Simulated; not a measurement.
# IrRu3: properties of a relaxed candidate, part 2 of 4

Aim: for this structure of IrRu3, compute bands, density of states and charges, tighten the relaxation, compute its phonons and get its elastic tensor.

DFT PBE, scalar-relativistic, plane waves, PAW.

## 3. Relaxing to 0.001 eV/Å, on the response runs' mesh and smearing

File input.yaml:

```yaml
crystal:
  lattice:
    - [2.7046523131, -3.8255725108, 0.0]
    - [2.7046523131, 3.8255725108, 0.0]
    - [0.0, 0.0, 2.7015369373]
  atoms:
    - { symbol: Ru, position: [0.0, 0.5, 0.0] }
    - { symbol: Ru, position: [0.5, 0.5, 0.5] }
    - { symbol: Ru, position: [0.5, 0.0, 0.0] }
    - { symbol: Ir, position: [0.0, 0.0, 0.5] }
basis:
  ecutwfc: 420
kpoints:
  mp_grid: { grid: [10, 10, 18] }
hamiltonian:
  xc: pbe
scf:
  occupations: { method: fermi_dirac, width: 0.15 }
output:
  forces: true
  stress: true
  eigenvalues: true
relax:
  adjacent_minimum: "off"
  f_tol: 0.001
  max_steps: 60
  cell: { stress_tol: 0.01 }
```

On the command line:

```sh
$ dft run input.yaml --threads 1 --pin off --max-ram 3072MiB --backend cpu --events-out ev --progress --plain --runs-dir out
```

Log:

```text
Warning: RAYON_NUM_THREADS=1 ignored (pool sized by the plan → 1); use --threads N
band count auto-derived: 40 (N_el = 65.0; filled up to band 33; 39 by the electrons, moments and atoms)
Engine: dft, x86_64-unknown-linux-gnu
Pseudopotentials: kind: paw
Pseudopotential: Ru, paw, valence charge 16, recommended cutoff 420 eV (normal), Ru.paw
Pseudopotential: Ir, paw, valence charge 17, recommended cutoff 420 eV (normal), Ir.paw
Functional definition: PBE
  parameter kappa = 0.804
  parameter beta = 0.06672455060314922
  exchange = pbe_x(kappa = kappa, mu = beta*pi^2/3)
  correlation = pbe_c(beta = beta)
Crystal: 4 atoms, lattice volume = 55.905 Å³
Basis set: ecut = 420 eV, 1081 PW (Γ), exchange–correlation on 64×64×40 points (8 copies of the dense FFT grid, shifted against one another)
Bands: 40, of which v1, the nominal top of the filled ones, is band 33 counted from 1 (32 counted from 0)
Symmetry: 8 space group operations
Space group: Cmmm (ITA 65), of the structure as read, at distance tolerance 3.8e-5 Å
k-points: 310 of 1800
Non-local potential: Ru, projectors of the file, l = 0: 3, l = 1: 2, l = 2: 2, l = 3: 1
Non-local potential: Ir, projectors of the file, l = 0: 3, l = 1: 2, l = 2: 2, l = 3: 1
PAW form: soft (Blöchl's): semilocal exchange-correlation on the pseudo side does not see the compensation charge
PAW one-centre angular grid: Ru, 590 points (default); XC on 64 Gauss nodes
PAW one-centre angular grid: Ir, 590 points (default); XC on 64 Gauss nodes
Initial density: superposition of atomic densities (neutral atoms: chi_scale 0, normalization atom), corrected by the library's trained network
Initial wavefunctions: pseudopotential atomic-orbital guess
Functional: x = pbe(κ = 0.804, μ = 0.2195149727645171), c = pbe(β = 0.06672455060314922)
SCF iter   1: F=—  HF=-29571.401101 eV  |F-HF|=—  |Δ(HF+E_count)|=         —  Δρ=6.14e-3  dr2=1.21e-2  ethr=1.77e-3  ⟨swp⟩=5.0  Hψ=38752  notcnv=0
preconditioner: auto → Kerker (q_TF=auto, 2.798 Å⁻¹)  [metal: Δε(μ)=0.005 eV  Ē_g=5.834 eV  σ=0.150 eV  W_gap=0.01  n_scr=22 (ndim 8)  ℏωp=28.5 eV  f_vac=0.000  D(μ)=4.09/eV (n_scr^D=48)]
SCF iter   2: F=—  HF=-29571.404712 eV  |F-HF|=—  |Δ(HF+E_count)|=   3.61e-3  Δρ=3.41e-3  dr2=3.79e-3  ethr=1.86e-5  ⟨swp⟩=2.0  Hψ=24134  notcnv=0
SCF iter   3: F=—  HF=-29571.405265 eV  |F-HF|=—  |Δ(HF+E_count)|=   5.53e-4  Δρ=3.04e-4  dr2=4.29e-5  ethr=5.82e-6  ⟨swp⟩=1.3  Hψ=12625  notcnv=0
SCF iter   4: F=—  HF=-29571.405284 eV  |F-HF|=—  |Δ(HF+E_count)|=   1.88e-5  Δρ=1.09e-4  dr2=1.10e-5  ethr=6.60e-8  ⟨swp⟩=2.0  Hψ=22064  notcnv=0
SCF iter   5: F=—  HF=-29571.405282 eV  |F-HF|=—  |Δ(HF+E_count)|=   1.73e-6  Δρ=3.21e-5  dr2=3.60e-7  ethr=1.70e-8  ⟨swp⟩=2.3  Hψ=16560  notcnv=0
SCF iter   6: F=-29571.405282 eV  HF=-29571.405282 eV  |F-HF|=1.26e-8  |Δ(HF+E_count)|=   2.13e-8  Δρ=7.31e-6  dr2=2.65e-8  ethr=1.54e-10  ⟨swp⟩=4.4  Hψ=41287  notcnv=0
the search or the solves at the SCF's close seem to have found levels that the self-consistency loop had missed (the run counts 1). By its estimate they hold under 1e-12 electrons; where the run keeps them, the occupations were computed again with them
SCF 1 converged in 6 iterations: F = -29571.405282 eV  dr2 = 2.65e-8
relax step   1: F+E_penalty+E_count = -29571.40528188 eV  Δ(F+E_penalty+E_count) = +0.000e0 eV  max|allowed force component| = 2.524e-29 eV/Å  Δτ_max = 0.0000 Å  P = +0.676 GPa  Ω = 55.905 Å³  (6 SCF iters, dr2 threshold 1.00e-7 eV, accepted)
Crystal: 4 atoms, lattice volume = 56.188 Å³
Initial density: handed on by an earlier stage of this run
Initial wavefunctions: those handed on with the density
iter 1 solved again at ethr=1.87e-7 eV; its pass at ethr=3.10e-3 eV (dr2=1.21e-4 eV) is discarded
SCF iter   1: F=—  HF=-29571.404913 eV  |F-HF|=—  |Δ(HF+E_count)|=         —  Δρ=4.25e-4  dr2=1.28e-4  ethr=1.87e-7  ⟨swp⟩=2.0  Hψ=50531  notcnv=0
preconditioner: auto → Kerker (q_TF=auto, 2.795 Å⁻¹)  [metal: Δε(μ)=0.001 eV  Ē_g=5.798 eV  σ=0.150 eV  W_gap=0.00  n_scr=22 (ndim 8)  ℏωp=28.5 eV  f_vac=0.000  D(μ)=4.12/eV (n_scr^D=48)]
SCF iter   2: F=—  HF=-29571.404944 eV  |F-HF|=—  |Δ(HF+E_count)|=   3.13e-5  Δρ=2.35e-4  dr2=3.56e-5  ethr=1.87e-7  ⟨swp⟩=1.0  Hψ=12400  notcnv=0
SCF iter   3: F=—  HF=-29571.404940 eV  |F-HF|=—  |Δ(HF+E_count)|=   3.83e-6  Δρ=3.60e-5  dr2=6.66e-7  ethr=5.47e-8  ⟨swp⟩=2.1  Hψ=17056  notcnv=0
iter 4 did not close the SCF: its close was put off for the readings that it lacked (scf_convergence_deferred on its scf_iter line)
SCF iter   4: F=-29571.404940 eV  HF=-29571.404940 eV  |F-HF|=3.43e-9  |Δ(HF+E_count)|=   4.67e-8  Δρ=5.81e-6  dr2=1.59e-8  ethr=1.02e-9  ⟨swp⟩=2.1  Hψ=20310  notcnv=0
iter 5 did not close the SCF: its close was put off for the readings that it lacked (scf_convergence_deferred on its scf_iter line)
SCF iter   5: F=-29571.404940 eV  HF=-29571.404940 eV  |F-HF|=9.35e-10  |Δ(HF+E_count)|=   1.23e-9  Δρ=1.50e-6  dr2=1.63e-9  ethr=2.44e-11  ⟨swp⟩=2.2  Hψ=22101  notcnv=0
SCF iter   6: F=-29571.404940 eV  HF=-29571.404940 eV  |F-HF|=3.64e-12  |Δ(HF+E_count)|=  1.16e-10  Δρ=2.75e-7  dr2=3.71e-11  ethr=2.50e-12  ⟨swp⟩=1.0  Hψ=30713  notcnv=0
SCF 2 converged in 6 iterations: F = -29571.404940 eV  dr2 = 3.71e-11
relax step   2: F+E_penalty+E_count = -29571.40494027 eV  Δ(F+E_penalty+E_count) = +3.416e-4 eV  max|allowed force component| = 1.893e-29 eV/Å  Δτ_max = 0.0000 Å  P = -0.907 GPa  Ω = 56.188 Å³  energy of the carried Pulay correction = -1.290e-4 eV  (6 SCF iters, dr2 threshold 4.00e-7 eV, rejected (line search))
Crystal: 4 atoms, lattice volume = 56.025 Å³
iter 1 solved again at ethr=6.36e-8 eV; its pass at ethr=3.10e-3 eV (dr2=4.13e-5 eV) is discarded
SCF iter   1: F=—  HF=-29571.405451 eV  |F-HF|=—  |Δ(HF+E_count)|=         —  Δρ=2.44e-4  dr2=4.13e-5  ethr=6.36e-8  ⟨swp⟩=2.0  Hψ=49846  notcnv=0
preconditioner: auto → Kerker (q_TF=auto, 2.797 Å⁻¹)  [metal: Δε(μ)=0.002 eV  Ē_g=5.821 eV  σ=0.150 eV  W_gap=0.00  n_scr=22 (ndim 8)  ℏωp=28.5 eV  f_vac=0.000  D(μ)=4.10/eV (n_scr^D=48)]
SCF iter   2: F=—  HF=-29571.405492 eV  |F-HF|=—  |Δ(HF+E_count)|=   4.09e-5  Δρ=1.35e-4  dr2=1.16e-5  ethr=6.36e-8  ⟨swp⟩=1.0  Hψ=12400  notcnv=0
SCF iter   3: F=—  HF=-29571.405489 eV  |F-HF|=—  |Δ(HF+E_count)|=   3.12e-6  Δρ=2.03e-5  dr2=2.07e-7  ethr=1.78e-8  ⟨swp⟩=2.2  Hψ=17135  notcnv=0
SCF iter   4: F=—  HF=-29571.405485 eV  |F-HF|=—  |Δ(HF+E_count)|=   3.92e-6  Δρ=3.33e-6  dr2=4.68e-9  ethr=3.18e-10  ⟨swp⟩=2.2  Hψ=20479  notcnv=0
SCF iter   5: F=—  HF=-29571.405485 eV  |F-HF|=—  |Δ(HF+E_count)|=  4.11e-10  Δρ=8.64e-7  dr2=5.53e-10  ethr=7.20e-12  ⟨swp⟩=2.1  Hψ=20416  notcnv=0
SCF iter   6: F=—  HF=-29571.405485 eV  |F-HF|=—  |Δ(HF+E_count)|=  3.64e-11  Δρ=1.62e-7  dr2=1.25e-11  ethr=1.00e-12  ⟨swp⟩=1.5  Hψ=14833  notcnv=0
SCF iter   7: F=-29571.405485 eV  HF=-29571.405485 eV  |F-HF|=0.00e0  |Δ(HF+E_count)|=    0.00e0  Δρ=3.05e-8  dr2=3.63e-13  ethr=1.00e-12  ⟨swp⟩=5.0  Hψ=48781  notcnv=0
SCF 3 converged in 7 iterations: F = -29571.405485 eV  dr2 = 3.63e-13
relax step   3: F+E_penalty+E_count = -29571.40548506 eV  Δ(F+E_penalty+E_count) = -2.032e-4 eV  max|allowed force component| = 1.515e-28 eV/Å  Δτ_max = 0.0000 Å  P = -0.004 GPa  Ω = 56.025 Å³  energy of the carried Pulay correction = -5.501e-5 eV  (7 SCF iters, accepted)
Initial wavefunctions: pseudopotential atomic-orbital guess (no wavefunctions were taken with the density)
iter 1 solved again at ethr=3.41e-8 eV; its pass at ethr=3.10e-3 eV (dr2=2.22e-5 eV) is discarded
SCF iter   1: F=—  HF=-29571.405500 eV  |F-HF|=—  |Δ(HF+E_count)|=         —  Δρ=6.51e-6  dr2=4.34e-9  ethr=3.41e-8  ⟨swp⟩=3.2  Hψ=75497  notcnv=0
preconditioner: auto → Kerker (q_TF=auto, 2.797 Å⁻¹)  [metal: Δε(μ)=0.000 eV  Ē_g=5.821 eV  σ=0.150 eV  W_gap=0.00  n_scr=22 (ndim 8)  ℏωp=28.5 eV  f_vac=0.000  D(μ)=4.10/eV (n_scr^D=48)]
SCF iter   2: F=—  HF=-29571.405540 eV  |F-HF|=—  |Δ(HF+E_count)|=   4.04e-5  Δρ=3.67e-6  dr2=1.17e-9  ethr=6.68e-12  ⟨swp⟩=3.1  Hψ=30197  notcnv=0
SCF iter   3: F=—  HF=-29571.405540 eV  |F-HF|=—  |Δ(HF+E_count)|=  2.11e-10  Δρ=4.21e-7  dr2=2.28e-11  ethr=1.80e-12  ⟨swp⟩=3.0  Hψ=22553  notcnv=0
SCF iter   4: F=—  HF=-29571.405540 eV  |F-HF|=—  |Δ(HF+E_count)|=  1.46e-11  Δρ=1.16e-7  dr2=4.94e-12  ethr=1.00e-12  ⟨swp⟩=1.0  Hψ=12400  notcnv=0
iter 5 did not close the SCF: its close was put off for the readings that it lacked (scf_convergence_deferred on its scf_iter line)
SCF iter   5: F=-29571.405540 eV  HF=-29571.405540 eV  |F-HF|=3.64e-12  |Δ(HF+E_count)|=  7.28e-12  Δρ=1.43e-8  dr2=7.30e-14  ethr=1.00e-12  ⟨swp⟩=1.0  Hψ=12400  notcnv=0
iter 6 did not close the SCF: its close was put off for the readings that it lacked (scf_convergence_deferred on its scf_iter line)
SCF iter   6: F=-29571.405540 eV  HF=-29571.405540 eV  |F-HF|=0.00e0  |Δ(HF+E_count)|=  7.28e-12  Δρ=5.69e-9  dr2=1.57e-14  ethr=1.00e-12  ⟨swp⟩=1.0  Hψ=12400  notcnv=0
iter 7 did not close the SCF: its close was put off for the readings that it lacked (scf_convergence_deferred on its scf_iter line)
SCF iter   7: F=-29571.405540 eV  HF=-29571.405540 eV  |F-HF|=3.64e-12  |Δ(HF+E_count)|=  7.28e-12  Δρ=9.63e-10  dr2=6.80e-16  ethr=1.00e-12  ⟨swp⟩=1.0  Hψ=12400  notcnv=0
iter 8 did not close the SCF: its close was put off for the readings that it lacked (scf_convergence_deferred on its scf_iter line)
SCF iter   8: F=-29571.405540 eV  HF=-29571.405540 eV  |F-HF|=3.64e-12  |Δ(HF+E_count)|=    0.00e0  Δρ=2.11e-10  dr2=1.55e-17  ethr=1.00e-12  ⟨swp⟩=1.0  Hψ=12400  notcnv=0
SCF iter   9: F=-29571.405540 eV  HF=-29571.405540 eV  |F-HF|=7.28e-12  |Δ(HF+E_count)|=    0.00e0  Δρ=3.43e-11  dr2=5.05e-19  ethr=1.00e-12  ⟨swp⟩=2.0  Hψ=26818  notcnv=0
SCF 4 converged in 9 iterations: F = -29571.405540 eV  dr2 = 5.05e-19
relax step   4: F+E_penalty+E_count = -29571.40554039 eV  Δ(F+E_penalty+E_count) = -5.533e-5 eV  max|allowed force component| = 1.262e-28 eV/Å  Δτ_max = 0.0000 Å  P = -0.006 GPa  Ω = 56.025 Å³  stress off target by 6.92e-3 GPa  SCF on the basis re-selected at this cell (its energy is not comparable with the rows above)  (9 SCF iters)
basis re-selected at this cell: Δ(F+E_penalty+E_count) = -5.533e-5 eV, ΔP = -0.002 GPa vs the last step (what re-selecting the basis moved, of the pressure what is left beyond the Pulay correction that the steps carried, after the strain that the cell walked since its last selection, with what the two solves' SCF thresholds leave and, on support functions, any second-order correction that the steps lacked; it is no measure of the basis error at this ecutwfc). This SCF's stress stands 6.92e-3 GPa from its target on what of the cell is left free (relax.cell.stress_tol is 1.00e-2 GPa) and its largest allowed force component is 1.26e-28 eV/Å (relax.f_tol is 1.00e-3 eV/Å): within both
SCF converged after 9 iterations
Free energy (F): -29571.405540 eV
Harris-Foulkes:  -29571.405540 eV  (|F-HF|=7.28e-12)
Internal energy: -29571.098687 eV  (E = F + TS)
E sigma→0 (E₀):  -29571.252114 eV
Entropy (-TS):   -0.306853 eV (-76.713 meV/atom)
Fermi energy:    23.428131 eV
--- Per-component energies (eV) ---
  E_band       = -276.830604
  E_kinetic    = 2162.828336
  E_local      = -4925.427206  (includes V_loc(G=0)·N_el)
  E_nonlocal   = 1102.212085
  E_hartree    = 1648.547721
  E_xc         = -838.937883
  E_vxc        = -1016.883941  (∫ρ·V_xc dr)
  E_paw        = -19605.477288  (= ΣΔE_a)
  E_vpaw       = -896.654853  (= ΣTr[D̂ρ^β])
  E_aug_tail   = -0.000466  (compensation charges beyond the density's cutoff)
  E_ewald      = -9114.843985
  E_smearing   = -0.306853  (= −TS)
  E_closure    = 0.000000  (closes the sum)
  Σ components = -29571.405540   (vs F -29571.405540, Δ=0.00e0)
--- Forces (eV/Å), atoms counted from 1 ---
  atom   1  Ru     0.00000000     0.00000000     0.00000000
  atom   2  Ru     0.00000000     0.00000000     0.00000000
  atom   3  Ru     0.00000000    -0.00000000     0.00000000
  atom   4  Ir     0.00000000     0.00000000     0.00000000
  max |Σ_I F_I| component: 3.03e-28 eV/Å
--- Stress (GPa, compression-positive) ---
       -0.004476       0.000000       0.000000
        0.000000      -0.005171       0.000000
        0.000000       0.000000      -0.006917
  P = ⅓ Tr σ = -0.0055 GPa (-0.055 kbar)
--- Band table (eV; the first three rows and the last of 310) ---
  k-point 0: bands = ["-69.1390", "-49.5735", "-49.4732", "-49.4080", "-26.0259", "-26.0148", "-25.8089", "-19.9724", "-19.7481", "-19.6420", "-19.3230", "-19.3164", "-19.1900", "-19.1036", "-19.0789", "-19.0646", "14.5707", "16.7405", "16.9600", "17.1172", "17.4768", "20.2693", "20.3228", "20.4230", "20.5157", "20.7238", "20.7815", "20.8415", "23.0697", "23.0699", "23.8889", "24.0732", "24.8342", "24.8992", "24.9135", "24.9608", "24.9911", "25.4461", "25.4536", "26.5658"]
  k-point 1: bands = ["-69.1383", "-49.5709", "-49.4716", "-49.4074", "-26.0241", "-26.0133", "-25.8222", "-19.9651", "-19.7424", "-19.6408", "-19.3373", "-19.3160", "-19.2057", "-19.1060", "-19.0837", "-19.0825", "14.6630", "16.8282", "17.0123", "17.1867", "17.5436", "20.2586", "20.3356", "20.3362", "20.5682", "20.7704", "20.7772", "20.8325", "23.0147", "23.0712", "23.3670", "23.4465", "24.7699", "24.7853", "24.8822", "24.9445", "25.4068", "25.5401", "25.6081", "27.3287"]
  k-point 2: bands = ["-69.1363", "-49.5634", "-49.4670", "-49.4057", "-26.0189", "-26.0088", "-25.8602", "-19.9438", "-19.7257", "-19.6370", "-19.3783", "-19.3147", "-19.2507", "-19.1341", "-19.1128", "-19.0982", "14.9328", "17.0658", "17.1766", "17.3865", "17.7431", "20.0776", "20.0902", "20.5347", "20.5981", "20.7096", "20.8995", "21.0003", "22.5883", "22.6060", "22.8972", "23.0880", "23.8104", "24.4944", "24.8320", "24.8968", "25.2904", "26.5304", "26.6488", "28.5293"]
  k-point 309: bands = ["-69.1158", "-49.4727", "-49.4207", "-49.4017", "-26.2483", "-25.9719", "-25.9664", "-19.9513", "-19.8936", "-19.7838", "-19.6337", "-19.4243", "-19.3146", "-19.2387", "-19.2323", "-19.1874", "16.6041", "16.7290", "16.8461", "17.1396", "17.3111", "17.6244", "20.3450", "20.4790", "20.5671", "20.6763", "23.8393", "24.1070", "24.7745", "24.8663", "24.9144", "24.9623", "24.9697", "24.9749", "25.4253", "25.4464", "25.4477", "25.4812", "26.5443", "26.6001"]
--- Relaxed structure (3 steps of the walk, 2 accepted, 1 SCFs on fresh bases) ---
  F+E_penalty+E_count = -29571.40554039 eV   max|allowed force component| = 1.262e-28 eV/Å   (the final SCF, on the basis selected at the relaxed cell)
  cell:  # Å, volume = 56.0251 Å³
    - [2.706200390544855, -3.82805522890791, 0.0]
    - [2.706200390544855, 3.82805522890791, 0.0]
    - [0.0, 0.0, 2.704050892315623]
  atoms:
    - { symbol: Ru, position: [0.0, 0.49999999999999994, 0.0] }
    - { symbol: Ru, position: [0.49999999999999994, 0.49999999999999994, 0.49999999999999994] }
    - { symbol: Ru, position: [0.49999999999999994, 0.0, 0.0] }
    - { symbol: Ir, position: [0.0, 0.0, 0.49999999999999994] }
```

It took 2.4 min on 1 thread of AMD EPYC 7R43 (Zen 3), shared host; peak memory 0.77 GiB.

The steps of the relaxation:

| step | energy from step 1 (eV/cell) | largest force component (eV/Å) | pressure (GPa) | volume (Å³) |
| --- | --- | --- | --- | --- |
| 1 | 0.0000 | 0.0000 | 0.68 | 55.90 |
| 2 | 0.0003 | 0.0000 | -0.91 | 56.19 |
| 3 | -0.0002 | 0.0000 | 0.00 | 56.03 |
| 4 | -0.0003 | 0.0000 | -0.01 | 56.03 |

Step 1 is the start. Step 4 repeats the geometry before it on a plane-wave basis chosen anew for that cell, so its energy need not be comparable with the rows above. Step 2 was tried and not accepted.

Lengths and angles in the start's conventional setting:

|  | before | after | change |
| --- | --- | --- | --- |
| a (Å) | 5.409 | 5.412 | +0.1 % |
| b (Å) | 7.651 | 7.656 | +0.1 % |
| c (Å) | 2.702 | 2.704 | +0.1 % |
| volume (Å³/atom) | 13.98 | 14.01 | +0.2 % |
| shortest distance (Å) | 2.702 | 2.704 | +0.1 % |
| space group (0.01 Å) | Cmmm | Cmmm | same |

Forces and stress were held to the start's 8 operations: a distortion of lower symmetry was not tested.

(Part 2 of 4 ends here.)
